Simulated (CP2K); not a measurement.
# C2H7BO (SMILES CBOC): PM3

What is the vertical ionisation energy of C2H7BO at PM3? 

The calculation is run with CP2K 2026.2.

3 further runs of the same task are left out: 2 that didn't finish, 1 set aside as unsound or not needed.

## Step 1: The molecule

C2H7BO: 11 atoms, total charge 0, spin state singlet. SMILES: `CBOC`. The coordinates come from a PBE0-D4/def2-TZVP relaxation. This is one conformer, not always the lowest.

Bond lengths: C1–B2 1.560 Å, B2–O3 1.348 Å, O3–C4 1.411 Å, C1–H5 1.091 Å, C1–H6 1.096 Å, C1–H7 1.096 Å, B2–H8 1.208 Å, C4–H9 1.092 Å, C4–H10 1.094 Å, C4–H11 1.092 Å. Some angles: C1–B2–O3 119.6°, B2–O3–C4 122.3°, C1–B2–H8 122.0°, O3–B2–H8 118.4°, B2–C1–H5 113.4°, B2–C1–H6 110.3°, B2–C1–H7 110.1°, O3–C4–H9 109.0°, O3–C4–H10 111.4°, O3–C4–H11 109.1°.

## Step 2: A single-point energy at PM3

File run.inp:

```
&global
   project run
   run_type ENERGY
   print_level MEDIUM
&end global

&force_eval
   method QUICKSTEP
   &dft
      charge 0
      multiplicity 1
      &qs
         method PM3
         eps_default 1.0E-10
         &se
            &coulomb
               cutoff [angstrom] 50
               rc_range [angstrom] 0
            &end coulomb
            &exchange
               cutoff [angstrom] 50
               rc_range [angstrom] 0
            &end exchange
         &end se
      &end qs
      &poisson
         periodic NONE
         poisson_solver ANALYTIC
      &end poisson
      &scf
         scf_guess ATOMIC
         eps_scf 1.0E-07
         max_scf 80
         &diagonalization
            algorithm STANDARD
         &end diagonalization
         &mixing
            method DIRECT_P_MIXING
            alpha 0.4
         &end mixing
      &end scf
      &print
         &moments
            periodic F
            reference COM
            max_moment 1
         &end moments
         &mo ON
            energies T
            occupation_numbers T
            ndigits 6
            &each
               qs_scf 0
            &end each
            add_last NUMERIC
         &end mo
         &hirshfeld OFF
         &end hirshfeld
      &end print
   &end dft
   &subsys
      &cell
         abc [angstrom] 12.8 12.3 10.7
         periodic NONE
      &end cell
      &coord
         SCALED T
         C    0.39305469   0.60576423   0.46646729
         B    0.46114062   0.51348780   0.52457944
         O    0.54405469   0.47496748   0.46081308
         C    0.60872656   0.39182927   0.50839252
         H    0.41963281   0.63139837   0.37414019
         H    0.31139844   0.57971545   0.45965421
         H    0.39231250   0.67673171   0.52839252
         H    0.44207812   0.47487805   0.62585981
         H    0.60810156   0.32326829   0.44353271
         H    0.58211719   0.36447967   0.60030841
         H    0.68860156   0.42235772   0.51585047
      &end coord
   &end subsys
&end force_eval
```

Command:

```bash
$ OMP_NUM_THREADS=1 cp2k.psmp -i run.inp > run.out 2>&1
```

What it wrote:

```text
CP2K| version string:                                       CP2K version 2026.2
[...]
 GLOBAL| Method name                                                        CP2K
[...]
 GLOBAL| Run type                                                         ENERGY
[...]
                             - Atoms:                                         11
[...]
                             - Spherical basis functions:                     23
[...]
 Number of electrons:                                                         24
[...]
     1 P_Mix/Diag. 0.40E+00    0.0     0.82773780       -19.0943057727 -1.91E+01
[...]
    19 DIIS/Diag.  0.32E-07    0.0     0.00000009       -25.6511709486 -4.26E-14
  *** SCF run converged in    19 steps ***
  Core-core repulsion energy [eV]:                           1484.98149684171813
  Core Hamiltonian energy [eV]:                             -1071.22350333562827
  Two-electron integral energy [eV]:                        -2223.52370511487106
  Electronic energy [eV]:                                   -2182.98535589306357
  Total energy [eV]:                                         -698.00385905134567
  Atomic reference energy [eV]:                               694.52882849200648
  Heat of formation [kcal/mol]:                               -80.13611478012218
[...]
 SE_DIPOLE| Moment [Debye]         -0.34377663       0.67411193      -0.61653865
 SE_DIPOLE| Derivative [a.u.]       0.00000000       0.00000000       0.00000000
 ENERGY| Total FORCE_EVAL ( QS ) energy [hartree]            -25.651170948557585
[...]
```

It took 0.44 s on 1 thread of Arm Neoverse N1, shared host; peak memory 0.25 GiB.

## Step 3: The doublet cation at the same level

File calc.inp:

```
&GLOBAL
   PROJECT calc
   RUN_TYPE ENERGY
   PRINT_LEVEL MEDIUM
&END GLOBAL

&FORCE_EVAL
   METHOD Quickstep
   &DFT
      CHARGE 1
      MULTIPLICITY 2
      UNRESTRICTED_KOHN_SHAM T
      # Quickstep
      &QS
         METHOD PM3
         EPS_DEFAULT 1.0E-10
         &SE
            &COULOMB
               CUTOFF [angstrom] 50
               RC_RANGE [angstrom] 0
            &END COULOMB
            &EXCHANGE
               CUTOFF [angstrom] 50
               RC_RANGE [angstrom] 0
            &END EXCHANGE
         &END SE
      &END QS
      # no periodic images
      &POISSON
         PERIODIC NONE
         POISSON_SOLVER ANALYTIC
      &END POISSON
      # SCF settings
      &SCF
         SCF_GUESS ATOMIC
         EPS_SCF 1.0E-07
         MAX_SCF 80
         &DIAGONALIZATION
            ALGORITHM STANDARD
         &END DIAGONALIZATION
         &MIXING
            METHOD DIRECT_P_MIXING
            ALPHA 0.4
         &END MIXING
      &END SCF
      # extra output
      &PRINT
         &MOMENTS
            PERIODIC F
            REFERENCE COM
            MAX_MOMENT 1
         &END MOMENTS
         &MO ON
            ENERGIES T
            OCCUPATION_NUMBERS T
            NDIGITS 6
            &EACH
               QS_SCF 0
            &END EACH
            ADD_LAST NUMERIC
         &END MO
         &HIRSHFELD OFF
         &END HIRSHFELD
      &END PRINT
   &END DFT
   &SUBSYS
      # box in angstrom
      &CELL
         ABC [angstrom] 12.8 12.3 10.7
         PERIODIC NONE
      &END CELL
      &COORD
         SCALED T
         C    0.39305469   0.60576423   0.46646729
         B    0.46114062   0.51348780   0.52457944
         O    0.54405469   0.47496748   0.46081308
         C    0.60872656   0.39182927   0.50839252
         H    0.41963281   0.63139837   0.37414019
         H    0.31139844   0.57971545   0.45965421
         H    0.39231250   0.67673171   0.52839252
         H    0.44207812   0.47487805   0.62585981
         H    0.60810156   0.32326829   0.44353271
         H    0.58211719   0.36447967   0.60030841
         H    0.68860156   0.42235772   0.51585047
      &END COORD
   &END SUBSYS
&END FORCE_EVAL
```

Command:

```bash
$ OMP_NUM_THREADS=1 cp2k.psmp -i calc.inp > calc.out 2>&1
```

What it wrote:

```text
CP2K| version string:                                       CP2K version 2026.2
[...]
 GLOBAL| Method name                                                        CP2K
[...]
 GLOBAL| Run type                                                         ENERGY
[...]
                             - Atoms:                                         11
[...]
                             - Spherical basis functions:                     23
[...]
 Number of electrons:                                                         12
[...]
     1 P_Mix/Diag. 0.40E+00    0.0     0.41075197       -18.6978466372 -1.87E+01
[...]
    47 DIIS/Diag.  0.81E-07    0.0     0.00000010       -25.2505125001 -2.06E-13
  *** SCF run converged in    47 steps ***
  Core-core repulsion energy [eV]:                           1484.98149684171813
  Core Hamiltonian energy [eV]:                             -1046.71899887348172
  Two-electron integral energy [eV]:                        -2250.72777236880120
  Electronic energy [eV]:                                   -2172.08288505788232
  Total energy [eV]:                                         -687.10138821616431
  Atomic reference energy [eV]:                               694.52882849200648
  Heat of formation [kcal/mol]:                               171.28085532018309
[...]
 SE_DIPOLE| Moment [Debye]          1.74268888      -0.48793382      -1.58722707
 SE_DIPOLE| Derivative [a.u.]       0.00000000       0.00000000       0.00000000
 ENERGY| Total FORCE_EVAL ( QS ) energy [hartree]            -25.250512500143003
[...]
```

Wall time 0.56 s (1 thread of Arm Neoverse N1, shared host); peak memory 0.25 GiB.

## Step 4: What came out

At PM3:

```
                                          quantity           value
                      singlet C2H7BO: total energy    -25.65117 Eh
                     singlet C2H7BO: dipole moment          0.98 D
                       singlet C2H7BO: HOMO energy       -11.26 eV
                 singlet C2H7BO: heat of formation  -80.1 kcal/mol
                      doublet cation: total energy    -25.25051 Eh
doublet cation: HOMO energy (highest over α and β)       -17.30 eV
                 doublet cation: heat of formation  171.3 kcal/mol
vertical ionisation energy (to the doublet cation)       10.902 eV
```

What this shows: The vertical ionisation energy comes to 10.90 eV (1052 kJ/mol).
